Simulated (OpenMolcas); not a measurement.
# V⁴⁺ among point charges: CASSCF and CASPT2 levels and susceptibility

Aim: the splitting of the states of V⁴⁺ in the field of 6 point charges, its lowest levels with spin-orbit coupling and its magnetic susceptibility.

The numbers are computed with OpenMolcas 26.06 (state-averaged CASSCF and CASPT2, spin-orbit coupling by RASSI with atomic mean-field integrals), except any that are marked as measured or tabulated.

## Step 1: The system

```
Species                           : V⁴⁺ (vanadium, Z = 23, 19 electrons)
Basis                             : ANO-RCC-VDZP [5s4p2d1f], 34 functions
Scalar Hamiltonian                : DKH2, point nucleus
Inactive shells                   : 1s 2s 2p 3s 3p
Active space                      : 1 electron in 5 orbitals (3d)
Some configurations of this space : 3d
Orbitals                          : optimised for each spin and parity, averaged over all roots
```

Outer shells as boxes (Hund's rule):

3d
```
3d [↑ ][  ][  ][  ][  ]
```

The ion sits among 6 point charges of -2 e arranged as an octahedron (Oh), 2.3 Å from the ion.

The work runs as a chain of OpenMolcas steps in one folder; each step below is one input file. Labels, J, g values, rates, χT and fits are worked out afterwards by a script from the matrices that RASSI stores. The input lists half of the charges; inversion (Group=XYZ) makes the rest.

## Step 2: One- and two-electron integrals

Input file a.inp:

```
&GATEWAY
Coord
1

V 0.0 0.0 0.0
Basis=ANO-RCC-VDZP
Group=XYZ
NoMove
AngMom=0.0 0.0 0.0
AMFI
XField
3 Angstrom 0
2.300000 0.000000 0.000000 -2.000000
0.000000 2.300000 0.000000 -2.000000
0.000000 0.000000 2.300000 -2.000000
&SEWARD
```

The run is started by

```console
$ OMP_NUM_THREADS=1 MOLCAS_MEM=1689 MOLCAS_PROJECT=a pymolcas a.inp > a.log
```

The program printed:

```text
Basis set label: V.ANO-RCC...5S4P2D1F.

      Electronic valence basis set:
      ------------------
      Associated Effective Charge  23.000000 au
      Associated Actual Charge     23.000000 au
      Nuclear Model: Point charge

      Shell  nPrim  nBasis  Cartesian Spherical Contaminant
         s      21       5        X
         p      15       4        X
         d      10       2                 X
         f       6       1                 X
                  Relativistic Douglas-Kroll-Hess integrals:
                    - DKH order of Hamiltonian: 2
                    - DKH order of Properties : 0
                  Atomic mean-field integrals
```

## Step 3: CASSCF: doublets of even parity, 5 roots

Input file a.inp:

```
&RASSCF
FileOrb=start.orb
Symmetry=1
Spin=2
nActEl=1 0 0
Inactive=3 6
Ras2=5 0
CIRoot=5 5 1
SDav=5
CIMx=300
Iter=120 100
PrWF=0.3
OrbListing=Nothing
MaxOrb=0
>>> COPY $Project.JobIph JOB001
```

The run is started by

```console
$ OMP_NUM_THREADS=1 MOLCAS_MEM=1689 MOLCAS_PROJECT=a pymolcas a.inp > a.log
```

start.orb holds the contracted functions of the basis, ordered by shell, or the orbitals of the step before.

The program printed, cut to the lines that bear on the results:

```text
[...]
      Number of active orbitals                  5
[...]
      Spin quantum number                      0.5
[...]
      Active orbitals                            5   0
[...]
      Number of CSFs                             5
      Number of root(s) required                 5
[...]
      Convergence after  7 iterations
[...]
      Natural orbitals and occupation numbers for root  1
      sym 1:   0.000000  -0.000000   0.000000   1.000000   0.000000
      Natural orbitals and occupation numbers for root  2
      sym 1:   0.000000   1.000000  -0.000000  -0.000000   0.000000
      Natural orbitals and occupation numbers for root  3
      sym 1:   1.000000  -0.000000  -0.000000  -0.000000   0.000000
::    RASSCF root number  1 Total energy:   -955.73433760
::    RASSCF root number  2 Total energy:   -955.73433760
::    RASSCF root number  3 Total energy:   -955.73433760
::    RASSCF root number  4 Total energy:   -955.72489876
::    RASSCF root number  5 Total energy:   -955.72489876
```

## Step 4: RASSI: spin-orbit coupling between the states

Input file a.inp:

```
&RASSI
NrOfJobIphs=1 5
1 2 3 4 5
IphNames
JOB001
EJob
SpinOrbit
DIPRint=1.0
SOCoupling=1000.0
Subsets=2
Property=9
'ANGMOM' 1 'ANGMOM' 2 'ANGMOM' 3 'MLTPL  1' 1 'MLTPL  1' 2 'MLTPL  1' 3
'AMFI' 1 'AMFI' 2 'AMFI' 3
SOProperty=3
'ANGMOM' 1 'ANGMOM' 2 'ANGMOM' 3
```

The program printed, cut to the lines that bear on the results:

```text
SPIN-FREE ENERGIES:
  (Shifted by EMIN (a.u.) =       -955.7343376004)
 SF State       Relative EMIN(au)   Rel lowest level(eV)    D:o, cm**(-1)      L_eff
     1             0.0000000000        0.0000000000              0.0000         2.0
     2             0.0000000000        0.0000000000              0.0000         2.0
     3             0.0000000000        0.0000000000              0.0000         2.0
     4             0.0094388423        0.2568439829           2071.5864         2.0
     5             0.0094388423        0.2568439829           2071.5864         2.0
     Dipole printing threshold changed to   1.00000000E+00
Eigenvalues of complex Hamiltonian:
   -----------------------------------
  (Shifted by EMIN (a.u.) =       -955.7343376004)
 SO State       Relative EMIN(au)   Rel lowest level(eV)    D:o, cm**(-1)     J-value
     1            -0.0007132029        0.0000000000              0.0000         1.0
     2            -0.0007132029        0.0000000000              0.0000         1.0
     3            -0.0007132029        0.0000000000              0.0000         1.8
     4            -0.0007132029        0.0000000000              0.0000         1.8
     5             0.0010788707        0.0487648086            393.3147         2.0
     6             0.0010788707        0.0487648086            393.3147         2.0
     7             0.0096126098        0.2809796792           2266.2539         1.2
     8             0.0096126098        0.2809796792           2266.2539         1.2
     9             0.0096126098        0.2809796792           2266.2539         2.2
    10             0.0096126098        0.2809796792           2266.2539         2.2
Weights of the five most important spin-orbit-free states for each spin-orbit state.
[...]
```

These steps took 1.3 s in all on 1 thread, shared host.

States without spin-orbit coupling:

| state | degeneracy | E (cm-1) | free-ion L (%) |
| --- | --- | --- | --- |
| 2T2 | 3 | 0 | D (100) |
| 2E | 2 | 2072 | D (100) |

With spin-orbit coupling:

```
E (cm-1)  Degeneracy  Label  2S+1               g
     0.0           4     Γ8     2                
   393.3           2     Γ7     2  2.00 2.00 2.00
    2266           4     Γ8     2
```

Principal g values are given for doublets only; a zero marks a field direction without first-order Zeeman splitting.

Powder χT (cm³ K/mol): 0.03 at 2 K, 0.04 at 5 K, 0.04 at 10 K, 0.06 at 20 K, 0.09 at 50 K, 0.16 at 100 K, 0.22 at 150 K, 0.28 at 200 K, 0.33 at 250 K, 0.38 at 300 K.

A ligand-field fit to the states below 45000 cm-1 gives 10Dq = 2072 cm-1, the gap between the two states.

Orbitals of the lowest block (energies include the constant potential of the surroundings):

| shell | space | energy (hartree) | mean occupation | ⟨r²⟩ (bohr²) |
| --- | --- | --- | --- | --- |
| 1s | inactive | -202.2023 | 2.000 | 0.00589 |
| 2s | inactive | -23.5537 | 2.000 | 0.110 |
| 2p | inactive | -19.4575 | 6.000 | 0.0914 |
| 3s | inactive | -2.4404 | 2.000 | 1.03 |
| 3p | inactive | -1.2122 | 6.000 | 1.10 |
| 3d | RAS2 |  | 1.000 | 1.52 |

## Step 5: CASPT2: IPEA 0.25, imaginary shift 0.1 (closed shells correlated: 3s 3p)

Input file a.inp:

```
>>> COPY JOB001 $Project.JobIph
&CASPT2
Multistate=5 1 2 3 4 5
NoMult
Frozen=2 3
IPEA=0.25
Imaginary=0.1
MaxIter=60
WThr=0.0 0.3 0.05
PrWF=0.5
NoMix
```

The program printed:

```text
Orbital specifications:
      -----------------------

      Symmetry species                           1   2
                                                ag  au
      Frozen orbitals                            2   3
      Inactive orbitals                          1   3
      Active orbitals                            5   0
      Secondary orbitals                         7  13
      Deleted orbitals                           0   0
      Number of basis functions                 15  19
Type of calculation                        SS-CASPT2
      Fock operator                              state-specific
      IPEA shift                                 0.25
      Real shift                                 0.00
      Imaginary shift                            0.10
      The input orbitals will be transformed to quasi-canonical
Reference energy:        -955.7343376004
      E2 (Non-variational):      -0.1932681934
      Shift correction:          -0.0000666186
      E2 (Variational):          -0.1933348120
      Total energy:            -955.9276724125
      Residual norm:              0.0000002480
      Reference weight:           0.96631
      Contributions to the CASPT2 correlation energy
      Active & Virtual Only:          0.0000000000
      One Inactive Excited:          -0.0365204688
      Two Inactive Excited:          -0.1567477246
Reference energy:        -955.7343376004
      E2 (Non-variational):      -0.1932654258
      Shift correction:          -0.0000666137
      E2 (Variational):          -0.1933320395
      Total energy:            -955.9276696399
      Residual norm:              0.0000002479
      Reference weight:           0.96632
      Contributions to the CASPT2 correlation energy
      Active & Virtual Only:          0.0000000000
      One Inactive Excited:          -0.0365176943
      Two Inactive Excited:          -0.1567477315
::    CASPT2 Root  1     Total energy:   -955.92767241
::    CASPT2 Root  2     Total energy:   -955.92766964
::    CASPT2 Root  3     Total energy:   -955.92767985
::    CASPT2 Root  4     Total energy:   -955.91818742
::    CASPT2 Root  5     Total energy:   -955.91809561
```

This run: 0.36 s of run time, 1 thread, shared host.

SS-CASPT2: lowest energy less the reference's lowest, -0.1933 hartree; reference weights 0.966.

Spin-free states, with their symmetry labels:

| state | degeneracy | E (cm-1) | free-ion L (%) |
| --- | --- | --- | --- |
| 2T2 | 3 | 0 | D (100) |
| 2E | 2 | 2092 | D (100) |

With spin-orbit coupling:

```json
{"E (cm-1)": "0", "Degeneracy": "4", "Label": "Γ8", "2S+1": "2", "g": ""}
{"E (cm-1)": "390", "Degeneracy": "2", "Label": "Γ7", "2S+1": "2", "g": "2.00 2.00 2.00"}
{"E (cm-1)": "2290", "Degeneracy": "4", "Label": "Γ8", "2S+1": "2", "g": ""}
```

Powder χT (cm³ K/mol): 0.03 at 2 K, 0.04 at 5 K, 0.04 at 10 K, 0.06 at 20 K, 0.09 at 50 K, 0.16 at 100 K, 0.22 at 150 K, 0.28 at 200 K, 0.33 at 250 K, 0.38 at 300 K.

A ligand-field fit to the states below 45000 cm-1 gives 10Dq = 2092 cm-1, the gap between the two states.

## Step 6: The methods side by side

A. CASSCF
B. SS-CASPT2, IPEA 0.25, imaginary shift 0.1 (closed shells correlated: 3s 3p)

| method | ground state | first state of that spin (cm-1) | first gap with spin-orbit (cm-1) | χT at 300 K |
| --- | --- | --- | --- | --- |
| A | 2T2 | 2E 2072 | 393.3 | 0.38 |
| B | 2T2 | 2E 2092 | 393.0 | 0.38 |

## Step 7: Results

| quantity | value |
| --- | --- |
| method | SS-CASPT2, IPEA 0.25, imaginary shift 0.1 (closed shells correlated: 3s 3p) |
| spin-free ground state | 2T2, 3-fold in its orbital part |
| first state of the same spin within the active space | 2E at 2090 cm⁻¹ |
| lowest level | 4-fold Γ8 |
| next level | 393.0 cm⁻¹ |
| χT at 300 K | 0.38 cm³ K/mol |
| effective moment at 300 K | 1.74 μB |

Cost by method:

| method | time of its own steps | time with the reference |
| --- | --- | --- |
| A. CASSCF | 1.3 s | 1.3 s |
| B. SS-CASPT2, IPEA 0.25, imaginary shift 0.1, +3s 3p | 0.36 s | 1.7 s |

Times are of one thread on a shared host.

What this shows: The spin-free ground state (2T2) comes to 100 % from free-ion D terms and keeps the highest spin of the shell. χT at 300 K is 0.38, against 0.38 cm³ K/mol for the spin alone; near agreement at one temperature doesn't show that the orbital moment is quenched. A ligand-field fit to the states below 45000 cm-1 gives 10Dq = 2092 cm-1, the gap between the two states. CASPT2 does not keep the components of a term degenerate, and the means are used. The field of point charges can differ much from that of real complexes. Point charges carry no covalency, so the field is a model and not that of real ligands.
